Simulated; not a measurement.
# Si4C: from a guess to a relaxed structure, part 2 of 2

Aim: relax a trial structure of Si4C and see where it ends.

DFT PBE, scalar-relativistic, plane waves, PAW.

### 5 Final relaxation

The end of the coarse run is made exact in the group found at a tolerance of 0.06 Å and reduced to its primitive cell. The moments had died out, so spin is switched off.

Input file input.yaml:

```yaml
crystal:
  lattice:
    - [0.0, 3.4687842063, 3.4687842063]
    - [3.4687842063, 0.0, 3.4687842063]
    - [3.4687842063, 3.4687842063, 0.0]
  atoms:
    - { symbol: Si, position: [0.6257779059, 0.1226662822, 0.6257779059] }
    - { symbol: Si, position: [0.6257779059, 0.6257779059, 0.6257779059] }
    - { symbol: Si, position: [0.1226662822, 0.6257779059, 0.6257779059] }
    - { symbol: Si, position: [0.6257779059, 0.6257779059, 0.1226662822] }
    - { symbol: C, position: [0.25, 0.25, 0.25] }
basis:
  ecutwfc: 420
kpoints:
  mp_grid: { grid: [10, 10, 10] }
hamiltonian:
  xc: pbe
scf:
  occupations: { method: gaussian, width: 0.1 }
output:
  forces: true
  stress: true
  eigenvalues: true
  write_density: true
  write_potential: true
  elf: true
  volumetric_format: npy
relax:
  adjacent_minimum: "off"
  f_tol: 0.01
  max_steps: 80
  cell: { stress_tol: 0.05 }
```

On the command line:

```sh
$ dft run input.yaml --threads 1 --pin off --max-ram 2560MiB --backend cpu --events-out ev --progress --plain --runs-dir out
```

Output:

```text
Warning: RAYON_NUM_THREADS=1 ignored (pool sized by the plan → 1); use --threads N
Engine: dft, x86_64-unknown-linux-gnu
Pseudopotentials: kind: paw
Pseudopotential: Si, paw, valence charge 4, recommended cutoff 420 eV (normal), Si.paw
Pseudopotential: C, paw, valence charge 4, recommended cutoff 420 eV (normal), C.paw
Functional definition: PBE
  parameter kappa = 0.804
  parameter beta = 0.06672455060314922
  exchange = pbe_x(kappa = kappa, mu = beta*pi^2/3)
  correlation = pbe_c(beta = beta)
Crystal: 5 atoms, lattice volume = 83.476 Å³
Basis set: ecut = 420 eV, 1639 PW (Γ), exchange–correlation on 72×72×72 points (8 copies of the dense FFT grid, shifted against one another)
Bands: 15, of which v1, the nominal top of the filled ones, is band 10 counted from 1 (9 counted from 0)
Symmetry: 24 space group operations
Space group: F-43m (ITA 216), of the structure as read, at distance tolerance 4.4e-5 Å
k-points: 47 of 1000 (time reversal used)
Non-local potential: Si, projectors of the file, l = 0: 2, l = 1: 2, l = 2: 2
Non-local potential: C, projectors of the file, l = 0: 2, l = 1: 2, l = 2: 1
PAW form: soft (Blöchl's): semilocal exchange-correlation on the pseudo side does not see the compensation charge
PAW one-centre angular grid: Si, 110 points (default); XC on 64 Gauss nodes
PAW one-centre angular grid: C, 110 points (default); XC on 64 Gauss nodes
Initial density: superposition of atomic densities (neutral atoms: chi_scale 0, normalization atom), corrected by the library's trained network
Initial wavefunctions: pseudopotential atomic-orbital guess
Functional: x = pbe(κ = 0.804, μ = 0.2195149727645171), c = pbe(β = 0.06672455060314922)
SCF iter   1: F=—  HF=-2786.261722 eV  |F-HF|=—  |Δ(HF+E_count)|=         —  Δρ=3.59e-3  dr2=1.56e-2  ethr=1.77e-3  ⟨swp⟩=6.6  Hψ=4759  notcnv=0
preconditioner: auto → LDOS  [metal: Δε(μ)=0.003 eV  Ē_g=7.300 eV  σ=0.100 eV  W_gap=0.02  n_scr=14 (ndim 8)  ℏωp=18.2 eV  f_vac=0.011  D(μ)=3.33/eV (n_scr^D=26)  β→1.0]
SCF iter   2: F=—  HF=-2786.263839 eV  |F-HF|=—  |Δ(HF+E_count)|=   2.12e-3  Δρ=9.37e-4  dr2=1.53e-3  ethr=7.78e-5  ⟨swp⟩=2.4  Hψ=1400  notcnv=0
preconditioner: auto → Kerker (q_TF=auto, 2.150 Å⁻¹)  [metal: Δε(μ)=0.036 eV  Ē_g=7.288 eV  σ=0.100 eV  W_gap=0.20  n_scr=14 (ndim 8)  ℏωp=18.2 eV  f_vac=0.005  D(μ)=3.37/eV (n_scr^D=26)  β→0.5]
SCF iter   3: F=—  HF=-2786.264003 eV  |F-HF|=—  |Δ(HF+E_count)|=   1.64e-4  Δρ=6.38e-4  dr2=6.08e-4  ethr=7.65e-6  ⟨swp⟩=2.4  Hψ=1046  notcnv=0
SCF iter   4: F=—  HF=-2786.263950 eV  |F-HF|=—  |Δ(HF+E_count)|=   5.36e-5  Δρ=2.74e-4  dr2=1.19e-4  ethr=3.04e-6  ⟨swp⟩=1.0  Hψ=687  notcnv=0
SCF iter   5: F=—  HF=-2786.263949 eV  |F-HF|=—  |Δ(HF+E_count)|=   1.47e-7  Δρ=7.43e-5  dr2=1.01e-5  ethr=5.97e-7  ⟨swp⟩=1.4  Hψ=785  notcnv=0
SCF iter   6: F=—  HF=-2786.263943 eV  |F-HF|=—  |Δ(HF+E_count)|=   6.62e-6  Δρ=1.08e-5  dr2=1.68e-7  ethr=5.07e-8  ⟨swp⟩=2.5  Hψ=1124  notcnv=0
SCF iter   7: F=-2786.263943 eV  HF=-2786.263943 eV  |F-HF|=1.87e-9  |Δ(HF+E_count)|=   6.89e-8  Δρ=1.21e-6  dr2=1.72e-9  ethr=5.00e-10  ⟨swp⟩=11.4  Hψ=5314  notcnv=0
the search or the solves at the SCF's close seem to have found levels that the self-consistency loop had missed (the run counts 1). By its estimate they hold under 1e-12 electrons; where the run keeps them, the occupations were computed again with them
SCF 1 converged in 7 iterations: F = -2786.263943 eV  dr2 = 1.72e-9
relax step   1: F+E_penalty+E_count = -2786.26394287 eV  Δ(F+E_penalty+E_count) = +0.000e0 eV  max|allowed force component| = 1.190e-1 eV/Å  Δτ_max = 0.0000 Å  P = -0.157 GPa  Ω = 83.476 Å³  (7 SCF iters, dr2 threshold 1.00e-7 eV, accepted)
Crystal: 5 atoms, lattice volume = 83.347 Å³
Initial density: handed on by an earlier stage of this run
Initial wavefunctions: those handed on with the density
iter 1 solved again at ethr=3.01e-6 eV; its pass at ethr=3.10e-3 eV (dr2=6.03e-4 eV) is discarded
SCF iter   1: F=—  HF=-2786.266433 eV  |F-HF|=—  |Δ(HF+E_count)|=         —  Δρ=5.46e-4  dr2=6.98e-4  ethr=3.01e-6  ⟨swp⟩=2.2  Hψ=4628  notcnv=0
preconditioner: auto → Kerker (q_TF=auto, 2.151 Å⁻¹)  [metal: Δε(μ)=0.002 eV  Ē_g=7.296 eV  σ=0.100 eV  W_gap=0.01  n_scr=14 (ndim 8)  ℏωp=18.2 eV  f_vac=0.003  D(μ)=3.28/eV (n_scr^D=26)]
SCF iter   2: F=—  HF=-2786.266267 eV  |F-HF|=—  |Δ(HF+E_count)|=   1.66e-4  Δρ=2.70e-4  dr2=1.73e-4  ethr=3.01e-6  ⟨swp⟩=1.8  Hψ=954  notcnv=0
SCF iter   3: F=—  HF=-2786.266206 eV  |F-HF|=—  |Δ(HF+E_count)|=   6.15e-5  Δρ=2.63e-5  dr2=4.76e-7  ethr=8.65e-7  ⟨swp⟩=2.1  Hψ=1057  notcnv=0
iter 4 did not close the SCF: its close was put off for the readings that it lacked (scf_convergence_deferred on its scf_iter line)
SCF iter   4: F=-2786.266206 eV  HF=-2786.266206 eV  |F-HF|=3.41e-9  |Δ(HF+E_count)|=   2.08e-7  Δρ=5.13e-6  dr2=5.63e-8  ethr=2.38e-9  ⟨swp⟩=2.1  Hψ=1193  notcnv=0
iter 5 did not close the SCF: its close was put off for the readings that it lacked (scf_convergence_deferred on its scf_iter line)
SCF iter   5: F=-2786.266206 eV  HF=-2786.266206 eV  |F-HF|=7.83e-9  |Δ(HF+E_count)|=   1.10e-8  Δρ=2.01e-6  dr2=7.93e-9  ethr=2.82e-10  ⟨swp⟩=2.7  Hψ=1183  notcnv=0
SCF iter   6: F=-2786.266206 eV  HF=-2786.266206 eV  |F-HF|=6.43e-10  |Δ(HF+E_count)|=   9.18e-9  Δρ=4.39e-7  dr2=3.05e-10  ethr=3.97e-11  ⟨swp⟩=5.8  Hψ=4278  notcnv=0
SCF 2 converged in 6 iterations: F = -2786.266206 eV  dr2 = 3.05e-10
relax step   2: F+E_penalty+E_count = -2786.26620580 eV  Δ(F+E_penalty+E_count) = -2.263e-3 eV  max|allowed force component| = 5.333e-2 eV/Å  Δτ_max = 0.0036 Å  P = -0.034 GPa  Ω = 83.347 Å³  energy of the carried Pulay correction = +5.703e-5 eV  (6 SCF iters, dr2 threshold 5.00e-7 eV, accepted)
Crystal: 5 atoms, lattice volume = 83.311 Å³
iter 1 solved again at ethr=1.95e-6 eV; its pass at ethr=3.10e-3 eV (dr2=3.90e-4 eV) is discarded
SCF iter   1: F=—  HF=-2786.266913 eV  |F-HF|=—  |Δ(HF+E_count)|=         —  Δρ=4.36e-4  dr2=4.52e-4  ethr=1.95e-6  ⟨swp⟩=2.1  Hψ=4587  notcnv=0
preconditioner: auto → Kerker (q_TF=auto, 2.151 Å⁻¹)  [metal: Δε(μ)=0.031 eV  Ē_g=7.300 eV  σ=0.100 eV  W_gap=0.17  n_scr=14 (ndim 8)  ℏωp=18.2 eV  f_vac=0.003  D(μ)=3.23/eV (n_scr^D=26)]
SCF iter   2: F=—  HF=-2786.266804 eV  |F-HF|=—  |Δ(HF+E_count)|=   1.09e-4  Δρ=2.17e-4  dr2=1.12e-4  ethr=1.95e-6  ⟨swp⟩=1.9  Hψ=967  notcnv=0
SCF iter   3: F=—  HF=-2786.266756 eV  |F-HF|=—  |Δ(HF+E_count)|=   4.90e-5  Δρ=2.01e-5  dr2=1.87e-7  ethr=5.60e-7  ⟨swp⟩=2.1  Hψ=1059  notcnv=0
iter 4 did not close the SCF: its close was put off for the readings that it lacked (scf_convergence_deferred on its scf_iter line)
SCF iter   4: F=-2786.266756 eV  HF=-2786.266756 eV  |F-HF|=4.72e-9  |Δ(HF+E_count)|=   1.29e-7  Δρ=3.20e-6  dr2=1.20e-8  ethr=9.34e-10  ⟨swp⟩=2.2  Hψ=1203  notcnv=0
iter 5 did not close the SCF: its close was put off for the readings that it lacked (scf_convergence_deferred on its scf_iter line)
SCF iter   5: F=-2786.266756 eV  HF=-2786.266756 eV  |F-HF|=3.13e-10  |Δ(HF+E_count)|=  7.72e-10  Δρ=5.45e-7  dr2=5.15e-10  ethr=6.02e-11  ⟨swp⟩=2.5  Hψ=1169  notcnv=0
SCF iter   6: F=-2786.266756 eV  HF=-2786.266756 eV  |F-HF|=9.05e-11  |Δ(HF+E_count)|=  3.13e-10  Δρ=2.01e-7  dr2=9.73e-11  ethr=2.57e-12  ⟨swp⟩=4.9  Hψ=3743  notcnv=0
SCF 3 converged in 6 iterations: F = -2786.266756 eV  dr2 = 9.73e-11
relax step   3: F+E_penalty+E_count = -2786.26675564 eV  Δ(F+E_penalty+E_count) = -5.498e-4 eV  max|allowed force component| = 2.723e-4 eV/Å  Δτ_max = 0.0029 Å  P = +0.006 GPa  Ω = 83.311 Å³  energy of the carried Pulay correction = +7.286e-5 eV  (6 SCF iters, dr2 threshold 1.78e-7 eV, accepted)
Initial wavefunctions: pseudopotential atomic-orbital guess (no wavefunctions were taken with the density)
iter 1 solved again at ethr=5.40e-7 eV; its pass at ethr=3.10e-3 eV (dr2=1.08e-4 eV) is discarded
SCF iter   1: F=—  HF=-2786.266734 eV  |F-HF|=—  |Δ(HF+E_count)|=         —  Δρ=1.75e-6  dr2=9.31e-10  ethr=5.40e-7  ⟨swp⟩=3.1  Hψ=6676  notcnv=0
eigensolver tolerance schedule: the retry pair's looser diagonalisation over-reported the residual by 115947.00 of it (diagonalisation noise at an unbounded share of the residual, at the tolerance the schedule requests for it); recorded, not acted on — ethr = c·dr2/N_el stays at c = 1.0e-1
preconditioner: auto → Kerker (q_TF=auto, 2.151 Å⁻¹)  [metal: Δε(μ)=0.030 eV  Ē_g=7.299 eV  σ=0.100 eV  W_gap=0.16  n_scr=14 (ndim 8)  ℏωp=18.2 eV  f_vac=0.003  D(μ)=3.25/eV (n_scr^D=26)]
SCF iter   2: F=—  HF=-2786.266720 eV  |F-HF|=—  |Δ(HF+E_count)|=   1.39e-5  Δρ=1.08e-6  dr2=7.43e-10  ethr=4.66e-12  ⟨swp⟩=4.1  Hψ=2063  notcnv=0
SCF iter   3: F=—  HF=-2786.266720 eV  |F-HF|=—  |Δ(HF+E_count)|=  3.62e-10  Δρ=4.76e-7  dr2=1.58e-10  ethr=3.71e-12  ⟨swp⟩=1.0  Hψ=705  notcnv=0
iter 4 did not close the SCF: its close was put off for the readings that it lacked (scf_convergence_deferred on its scf_iter line)
SCF iter   4: F=-2786.266720 eV  HF=-2786.266720 eV  |F-HF|=1.73e-11  |Δ(HF+E_count)|=  1.29e-10  Δρ=1.11e-7  dr2=2.44e-11  ethr=1.00e-12  ⟨swp⟩=2.0  Hψ=1110  notcnv=0
iter 5 did not close the SCF: its close was put off for the readings that it lacked (scf_convergence_deferred on its scf_iter line)
SCF iter   5: F=-2786.266720 eV  HF=-2786.266720 eV  |F-HF|=0.00e0  |Δ(HF+E_count)|=  2.09e-11  Δρ=5.24e-8  dr2=3.87e-12  ethr=1.00e-12  ⟨swp⟩=1.1  Hψ=711  notcnv=0
iter 6 did not close the SCF: its close was put off for the readings that it lacked (scf_convergence_deferred on its scf_iter line)
SCF iter   6: F=-2786.266720 eV  HF=-2786.266720 eV  |F-HF|=1.82e-12  |Δ(HF+E_count)|=  4.55e-12  Δρ=9.83e-9  dr2=8.62e-14  ethr=1.00e-12  ⟨swp⟩=1.0  Hψ=705  notcnv=0
iter 7 did not close the SCF: its close was put off for the readings that it lacked (scf_convergence_deferred on its scf_iter line)
SCF iter   7: F=-2786.266720 eV  HF=-2786.266720 eV  |F-HF|=0.00e0  |Δ(HF+E_count)|=  1.82e-12  Δρ=6.66e-9  dr2=5.06e-14  ethr=1.00e-12  ⟨swp⟩=1.0  Hψ=705  notcnv=0
SCF iter   8: F=-2786.266720 eV  HF=-2786.266720 eV  |F-HF|=4.55e-13  |Δ(HF+E_count)|=  9.09e-13  Δρ=9.22e-10  dr2=8.39e-16  ethr=1.00e-12  ⟨swp⟩=3.0  Hψ=2551  notcnv=0
SCF 4 converged in 8 iterations: F = -2786.266720 eV  dr2 = 8.39e-16
relax step   4: F+E_penalty+E_count = -2786.26672023 eV  Δ(F+E_penalty+E_count) = +3.541e-5 eV  max|allowed force component| = 2.709e-4 eV/Å  Δτ_max = 0.0000 Å  P = +0.005 GPa  Ω = 83.311 Å³  stress off target by 4.84e-3 GPa  SCF on the basis re-selected at this cell (its energy is not comparable with the rows above)  (8 SCF iters)
basis re-selected at this cell: Δ(F+E_penalty+E_count) = +3.541e-5 eV, ΔP = -0.001 GPa vs the last step (what re-selecting the basis moved, of the pressure what is left beyond the Pulay correction that the steps carried, after the strain that the cell walked since its last selection, with what the two solves' SCF thresholds leave and, on support functions, any second-order correction that the steps lacked; it is no measure of the basis error at this ecutwfc). This SCF's stress stands 4.84e-3 GPa from its target on what of the cell is left free (relax.cell.stress_tol is 5.00e-2 GPa) and its largest allowed force component is 2.71e-4 eV/Å (relax.f_tol is 1.00e-2 eV/Å): within both
SCF converged after 8 iterations
Free energy (F): -2786.266720 eV
Harris-Foulkes:  -2786.266720 eV  (|F-HF|=4.55e-13)
Internal energy: -2786.250471 eV  (E = F + TS)
E sigma→0 (E₀):  -2786.258596 eV
Entropy (-TS):   -0.016249 eV (-3.250 meV/atom)
Fermi energy:    6.983250 eV
--- Per-component energies (eV) ---
  E_band       = 31.558995
  E_kinetic    = 236.923145
  E_local      = -186.033759  (includes V_loc(G=0)·N_el)
  E_nonlocal   = 131.521339
  E_hartree    = 52.359783
  E_xc         = -266.536537
  E_vxc        = -243.310304  (∫ρ·V_xc dr)
  E_paw        = -2146.519693  (= ΣΔE_a)
  E_vpaw       = -12.261020  (= ΣTr[D̂ρ^β])
  E_aug_tail   = 0.000028  (compensation charges beyond the density's cutoff)
  E_ewald      = -607.964777
  E_smearing   = -0.016249  (= −TS)
  E_closure    = 0.000000  (closes the sum)
  Σ components = -2786.266720   (vs F -2786.266720, Δ=0.00e0)
--- Forces (eV/Å), atoms counted from 1 ---
  atom   1  Si    -0.00027089     0.00027089    -0.00027089
  atom   2  Si     0.00027089     0.00027089     0.00027089
  atom   3  Si     0.00027089    -0.00027089    -0.00027089
  atom   4  Si    -0.00027089    -0.00027089     0.00027089
  atom   5  C     -0.00000000     0.00000000     0.00000000
  max |Σ_I F_I| component: 4.05e-16 eV/Å
--- Stress (GPa, compression-positive) ---
        0.004843      -0.000000      -0.000000
       -0.000000       0.004843       0.000000
       -0.000000       0.000000       0.004843
  P = ⅓ Tr σ = 0.0048 GPa (0.048 kbar)
--- Band table (eV; the first three rows and the last of 47) ---
  k-point 0: bands = ["-6.5471", "-1.2712", "0.0397", "2.5655", "2.5655", "2.5655", "2.9734", "2.9734", "2.9734", "6.2295", "6.2295", "6.8769", "6.8769", "6.8769", "10.0789"]
  k-point 1: bands = ["-6.4710", "-1.4091", "-0.2306", "2.1391", "2.2881", "2.2881", "3.2756", "3.2756", "3.9583", "5.8552", "5.8552", "6.7528", "7.4531", "7.4531", "10.3990"]
  k-point 2: bands = ["-6.2461", "-1.8741", "-0.7457", "1.9599", "1.9599", "2.1204", "3.5582", "3.5582", "5.3553", "5.6809", "5.6809", "6.5543", "8.3076", "8.3076", "11.1824"]
  k-point 46: bands = ["-4.0216", "-4.0068", "-2.9783", "-0.0944", "1.5883", "3.3653", "3.5839", "5.9381", "6.8927", "7.2869", "7.6293", "7.7669", "9.0756", "10.1764", "10.3687"]
--- Relaxed structure (3 steps of the walk, 3 accepted, 1 SCFs on fresh bases) ---
  F+E_penalty+E_count = -2786.26672023 eV   max|allowed force component| = 2.709e-4 eV/Å   (the final SCF, on the basis selected at the relaxed cell)
  cell:  # Å, volume = 83.3113 Å³
    - [4.904295581662006e-34, 3.4665005382175247, 3.4665005382175247]
    - [3.4665005382175247, 1.8470723619246498e-34, 3.4665005382175247]
    - [3.4665005382175247, 3.4665005382175247, 2.0126719529937577e-33]
  atoms:
    - { symbol: Si, position: [0.6252410390713404, 0.12427688278597893, 0.6252410390713403] }
    - { symbol: Si, position: [0.6252410390713404, 0.6252410390713404, 0.6252410390713404] }
    - { symbol: Si, position: [0.12427688278597893, 0.6252410390713404, 0.6252410390713403] }
    - { symbol: Si, position: [0.6252410390713404, 0.6252410390713404, 0.12427688278597893] }
    - { symbol: C, position: [0.25, 0.25, 0.25] }
```

Run time: 51 s. Hardware: 1 thread of AMD EPYC (Zen 3), shared host; peak memory 0.38 GiB.

Step by step:

| step | E - E(step 1) (eV/cell) | largest force component (eV/Å) | pressure (GPa) | volume (Å³) |
| --- | --- | --- | --- | --- |
| 1 | 0.0000 | 0.1190 | -0.16 | 83.48 |
| 2 | -0.0023 | 0.0533 | -0.03 | 83.35 |
| 3 | -0.0028 | 0.0003 | 0.01 | 83.31 |
| 4 | -0.0028 | 0.0003 | 0.00 | 83.31 |

Step 1 is the start. Step 4 repeats the geometry before it on a plane-wave basis chosen anew for that cell, so its energy need not be comparable with the rows above.

Lengths and angles in the start's conventional setting:

|  | before | after | change |
| --- | --- | --- | --- |
| a (Å) | 6.938 | 6.933 | -0.1 % |
| b (Å) | 6.938 | 6.933 | -0.1 % |
| c (Å) | 6.938 | 6.933 | -0.1 % |
| volume (Å³/atom) | 16.70 | 16.66 | -0.2 % |
| shortest distance (Å) | 2.438 | 2.446 | +0.4 % |
| space group (0.01 Å) | F-43m | F-43m | same |

The run keeps the 24 symmetry operations of the start, so it could not have lowered the symmetry.

Axes a, b and c in the maps are those of this run's conventional cell (a, b, c = 6.933, 6.933, 6.933 Å).

Density in a lattice plane of the grid's cell (edges 6.93 and 6.93 Å, at 0.125 of the third edge), which holds Si.

Ten even steps from ' ' (0.03 e/Å³) to '@' (0.46 e/Å³):
```
          ..::--==++**##%%@@##****##++--....    
        ....::::----==**%%##--..--**##++::....  
      ..::--====------++##**--..--##%%**==--::..
......::==**##**==--::--++##****##@@@@##**++==::
--::::--++%%@@%%++--::::--++##%%%%@@@@@@%%%%##++
++--::--==**##**==::......::==++**##@@@@##****##
##++------====--::..      ..::--==**%%##--..--**
%%**==----::::....          ....::++##**--..--##
%%##**++==--::..              ....--++##****##@@
@@%%%%%%##++--::..              ..::--++##%%%%%%
%%@@##****##++--....              ..::--==++**##
%%##--..--**##++::....          ....::::----==**
##**--..--##%%**==--::..      ..::--====------++
++##****##@@@@##**++==::......::==**##**==--::--
--++##%%%%@@@@@@%%%%##++--::::--++%%@@%%++--::::
..::==++**##@@@@##****##++--::--==**##**==::....
  ..::--==**%%##--..--**##++------====--::..    
    ....::++##**--..--##%%**==----::::....      
      ....--++##****##@@%%##**++==--::..        
        ..::--++##%%%%%%@@%%%%%%##++--::..      
```
Columns run along the first of these edges and rows up along the second, over one cell in 24 and 20 even steps from the bottom left corner. Atoms in the plane (fractional): Si at (0.37, 0.13), Si at (0.87, 0.63), Si at (0.13, 0.37), Si at (0.63, 0.87).

ELF in the same plane.

Ten even steps from ' ' (0.04) to '@' (0.74):
```
          ..--==++**##%%@@@@**++**%%%%**==::..  
        ..::::::::--==##@@**==++==**@@%%++--::..
..    ::==++++==::::--**%%**==++==**@@%%**++==--
--....--**%%@@##++::::++%%%%**++**%%@@%%%%%%##++
**--::--##@@@@@@##--::--**%%@@@@@@@@@@@@@@@@@@%%
%%++::::++##@@%%**--....--++##%%%%%%@@%%**++**%%
%%**--::::==++++==::    ..--==++**%%@@**==++==**
@@##==--::::::::..        ..::--++%%@@**==++==**
@@%%##**++==--..            ..::==**%%%%**++**@@
@@@@@@%%%%%%**==::              ::==**%%%%%%@@@@
@@@@**++**%%%%**==::..            ..--==++**##%%
@@**==++==**@@%%++--::..        ..::::::::--==##
%%**==++==**@@%%**++==--..    ::==++++==::::--**
%%%%**++**%%@@%%%%%%##++--....--**%%@@##++::::++
**%%@@@@@@@@@@@@@@@@@@%%**--::--##@@@@@@##--::--
--++##%%%%%%@@%%**++**%%%%++::::++##@@%%**--....
..--==++**%%@@**==++==**%%**--::::==++++==::    
  ..::--++%%@@**==++==**@@##==--::::::::..      
    ..::==**%%%%**++**@@@@%%##**++==--..        
        ::==**%%%%%%@@@@@@@@@@%%%%%%**==::      
```
Columns run along the first of these edges and rows up along the second, over one cell in 24 and 20 even steps from the bottom left corner. Atoms in the plane (fractional): Si at (0.37, 0.13), Si at (0.87, 0.63), Si at (0.13, 0.37), Si at (0.63, 0.87).

Both are smooth fields of the valence electrons: close to the nuclei they are not physical.

Outside the cores ELF peaks at 0.84 in the shell around C, 0.6 Å from C; 0.80 on the Si–Si line, 1.0 Å from Si.

### 6 Results

The summary covers parts 1 to 2. Changes of volume or cell count from the first structure of part 1.

| quantity | value |
| --- | --- |
| symmetry at the end (tolerance 0.05 Å) | space group F-43m (No. 216) |
| conventional cell | a = 6.933 Å, b = 6.933 Å, c = 6.933 Å, α = 90.00°, β = 90.00°, γ = 90.00° |
| volume | 16.66 Å³/atom |
| energy over the elements | +1.58 eV/atom |
| gap on the mesh | none (metal) |

What this shows: The space group F-43m (No. 216) is kept, and the volume per atom grows by 6.5 % from the first guess. The formation energy is positive, so the separate elements lie lower. No finished test with a distortion of lower symmetry is shown, so the end may be a saddle point. Other magnetic orders were not searched.
